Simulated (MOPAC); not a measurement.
# C2H9GaN2 (SMILES NC[CH](N)[GaH2]) at MNDO

What is the vertical ionisation energy of C2H9GaN2 at MNDO? 

The results are computed with MOPAC 23.2.5.

4 further runs of the same task are left out: 4 set aside as unsound or not needed.

### Step 1. The system as given

C2H9GaN2: 14 atoms, total charge 0, spin state singlet. SMILES: `NC[CH](N)[GaH2]`. The shape was relaxed beforehand at MNDO. This is one conformer, not always the lowest.

Bond lengths: N1–C2 1.470 Å, C2–C3 1.518 Å, C3–N4 1.477 Å, C3–Ga5 1.984 Å, N4–Ga5 2.051 Å, N1–H6 1.010 Å, N1–H7 1.012 Å, C2–H8 1.121 Å, C2–H9 1.121 Å, C3–H10 1.104 Å, N4–H11 1.009 Å, N4–H12 1.009 Å, Ga5–H13 1.563 Å, Ga5–H14 1.568 Å. Some angles: N1–C2–C3 113.2°, C2–C3–N4 118.7°, C2–C3–Ga5 115.6°, N4–C3–Ga5 71.0°, C3–N4–Ga5 66.1°, C3–Ga5–N4 42.9°, N1–C2–H8 107.2°, N1–C2–H9 107.4°, C3–C2–H8 112.5°, C3–C2–H9 110.0°.

### Step 2. Vibrational wavenumbers at MNDO

mol.mop

```
MNDO FORCE THERMO(298,398,100) THREADS=1 AUX(PRECISION=6)
C2H9GaN2 charge 0
NC[CH](N)[GaH2]
N     -1.195538 +1     1.605759 +1     0.241966 +1
C     -0.859323 +1     0.328399 +1     0.888102 +1
C      0.493588 +1    -0.216849 +1     0.466568 +1
N      0.563486 +1    -1.574069 +1    -0.113077 +1
Ga     0.910428 +1    -0.073540 +1    -1.467487 +1
H     -0.472314 +1     2.286719 +1     0.425937 +1
H     -1.207824 +1     1.494292 +1    -0.763662 +1
H     -1.695843 +1    -0.385063 +1     0.669067 +1
H     -0.877066 +1     0.497307 +1     1.995993 +1
H      1.268632 +1    -0.051943 +1     1.235771 +1
H      1.292880 +1    -2.124834 +1     0.313208 +1
H     -0.291139 +1    -2.104283 +1    -0.033176 +1
H      2.416222 +1    -0.086138 +1    -1.885403 +1
H     -0.259295 +1    -0.057888 +1    -2.511190 +1
```

Command:

```console
$ mopac mol.mop
```

mol.out (excerpt; [...] marks lines left out):

```text
MOPAC v23.2.5
MNDO CALCULATION RESULTS
[...]
           Empirical Formula: C2 H9 N2 Ga  =    14 atoms
      MOLECULAR POINT GROUP   :   C1
[...]
 DIPOLE           X         Y         Z       TOTAL
 POINT-CHG.     0.427     0.641    -0.558     0.951
 HYBRID         1.660    -0.057     0.660     1.787
 SUM            2.087     0.584     0.102     2.170
          GRADIENT NORM =   0.00966
[...]
          ZERO POINT ENERGY      73.649 KCAL/MOL
[...]
 FREQUENCY            16.63         N  1 -- C  2         +18.1% (999.0%)      0.0%
[...]
 FREQUENCY            92.10         N  1 -- C  2         +23.1% (617.4%)      0.0%
[...]
 FREQUENCY          3515.79         N  1 -- H  7         +73.2% ( 87.1%)     98.5%
[...]
 FREQUENCY          3525.69         N  4 -- H 12         +65.6% ( 83.0%)     98.2%
[...]
 FREQUENCY          3558.44         N  1 -- H  6         +74.7% ( 85.5%)     99.3%
[...]
 FREQUENCY          3560.04         N  4 -- H 11         +67.0% ( 81.2%)     98.9%
[...]
   TEMP. (K)   PARTITION FUNCTION   H.O.F.    ENTHALPY  HEAT CAPACITY ENTROPY
                                   KCAL/MOL   CAL/MOLE    CAL/K/MOL  CAL/K/MOL
 298.00  VIB.     0.1689D+03                  2869.0486    19.7532    19.8204
         ROT.     0.1925D+06                   888.2803     2.9808    27.1613
         INT.     0.3252D+08                  3757.3289    22.7340    46.9817
         TRA.     0.1447D+28                  1480.4672     4.9680    40.5171
         TOT.                       45.504    5237.7961    27.7020    87.4988
 298.00  VIB.     0.1689D+03                  2869.0486    19.7532    19.8204
         ROT.     0.1925D+06                   888.2803     2.9808    27.1613
[...]
           FORCE CONSTANT IN CARTESIAN COORDINATES (Millidynes/A)
    ATOM   CHEMICAL       X               Y               Z
   NUMBER   SYMBOL  FORCE CONSTANT  FORCE CONSTANT  FORCE CONSTANT
      1       N        9.724598        5.296154        9.986280
      2       C        9.736190        8.948254        9.330058
      3       C        6.476900        8.183025       10.128883
      4       N       10.875773        8.127506        8.200817
      5      Ga        3.255180        3.877544        2.745284
      6       H        1.824282        2.052482        4.828786
      7       H        1.825836        1.768704        5.020642
      8       H        1.404945        2.270697        3.813093
      9       H        1.393541        2.044036        4.036071
     10       H        1.258772        1.096400        5.147018
[...]
 * JOB ENDED NORMALLY *
[...]
```

Wall time 0.42 s (1 thread of Arm Neoverse N1, shared host).

### Step 3. The doublet cation: the energy at MNDO

run.mop

```
MNDO DOUBLET CHARGE=1 DISP 1SCF AUX(PRECISION=9) THREADS=1


N     -1.195538 +1     1.605759 +1     0.241966 +1
C     -0.859323 +1     0.328399 +1     0.888102 +1
C      0.493588 +1    -0.216849 +1     0.466568 +1
N      0.563486 +1    -1.574069 +1    -0.113077 +1
Ga     0.910428 +1    -0.073540 +1    -1.467487 +1
H     -0.472314 +1     2.286719 +1     0.425937 +1
H     -1.207824 +1     1.494292 +1    -0.763662 +1
H     -1.695843 +1    -0.385063 +1     0.669067 +1
H     -0.877066 +1     0.497307 +1     1.995993 +1
H      1.268632 +1    -0.051943 +1     1.235771 +1
H      1.292880 +1    -2.124834 +1     0.313208 +1
H     -0.291139 +1    -2.104283 +1    -0.033176 +1
H      2.416222 +1    -0.086138 +1    -1.885403 +1
H     -0.259295 +1    -0.057888 +1    -2.511190 +1
```

Command:

```console
$ mopac run.mop
```

run.out (excerpt; [...] marks lines left out):

```text
MOPAC v23.2.5
MNDO CALCULATION RESULTS
[...]
           Empirical Formula: C2 H9 N2 Ga  =    14 atoms
      MOLECULAR POINT GROUP   :   C1
[...]
     SCF FIELD WAS ACHIEVED
[...]
                              SUM =        240.33205 KCAL/MOL = FINAL HEAT OF FORMATION
          TOTAL ENERGY            =       -847.05165 EV
          ELECTRONIC ENERGY       =      -3116.15779 EV
          CORE-CORE REPULSION     =       2269.10614 EV
          COSMO AREA              =        130.72 SQUARE ANGSTROMS
          COSMO VOLUME            =        120.79 CUBIC ANGSTROMS
          IONIZATION POTENTIAL    =         15.102214 EV
          ALPHA SOMO LUMO (EV)    =        -15.172 -5.952
          BETA  SOMO LUMO (EV)    =        -15.102 -7.681
          NO. OF ALPHA ELECTRONS  =         15
          NO. OF BETA  ELECTRONS  =         14
          MOLECULAR WEIGHT        =        130.8415         POINT GROUP:  C1
[...]
              NET ATOMIC CHARGES AND DIPOLE CONTRIBUTIONS
  ATOM NO.   TYPE          CHARGE      No. of ELECS.   s-Pop       p-Pop
    1          N          -0.239002        5.2390     1.62979     3.60921
    2          C           0.067614        3.9324     1.21931     2.71308
    3          C          -0.120263        4.1203     1.31058     2.80968
    4          N          -0.229033        5.2290     1.52690     3.70213
    5         Ga           0.628838        2.3712     0.89564     1.47552
    6          H           0.115839        0.8842     0.88416
    7          H           0.103725        0.8963     0.89627
    8          H           0.065607        0.9344     0.93439
    9          H           0.090347        0.9097     0.90965
   10          H           0.132332        0.8677     0.86767
   11          H           0.197225        0.8028     0.80277
   12          H           0.200289        0.7997     0.79971
[...]
 DIPOLE           X         Y         Z       TOTAL
 POINT-CHG.     1.065    -1.915     0.691     2.297
 HYBRID         0.739    -0.740     1.362     1.717
 SUM            1.803    -2.655     2.053     3.810
[...]
                    (S**2)  =    0.757822
[...]
 * JOB ENDED NORMALLY *
[...]
```

Run time: 0.04 s. Hardware: 1 thread of Arm Neoverse N1, shared host.

### Step 4. What came out

At MNDO:

| quantity | value |
| --- | --- |
| run 2, MNDO: heat of formation | 45.5 kcal/mol |
| run 2, MNDO: lowest harmonic wavenumber | 17 cm⁻¹ |
| run 2, MNDO: highest harmonic wavenumber | 3560 cm⁻¹ |
| run 2, MNDO: zero-point energy | 308.1 kJ/mol |
| doublet cation: total energy | -31.12857 Eh |
| doublet cation: HOMO energy (over α and β) | -15.10 eV |
| doublet cation: LUMO energy (over α and β) | -7.68 eV |
| doublet cation: heat of formation | 240.3 kcal/mol |
| doublet cation: ⟨S²⟩ | 0.758 |
| vertical ionisation energy (to the doublet cation) | 8.449 eV |

In words: The vertical ionisation energy comes to 8.45 eV (815 kJ/mol). All 36 modes (run 2, MNDO) are real, though the softest (17 cm⁻¹) is within numerical noise.
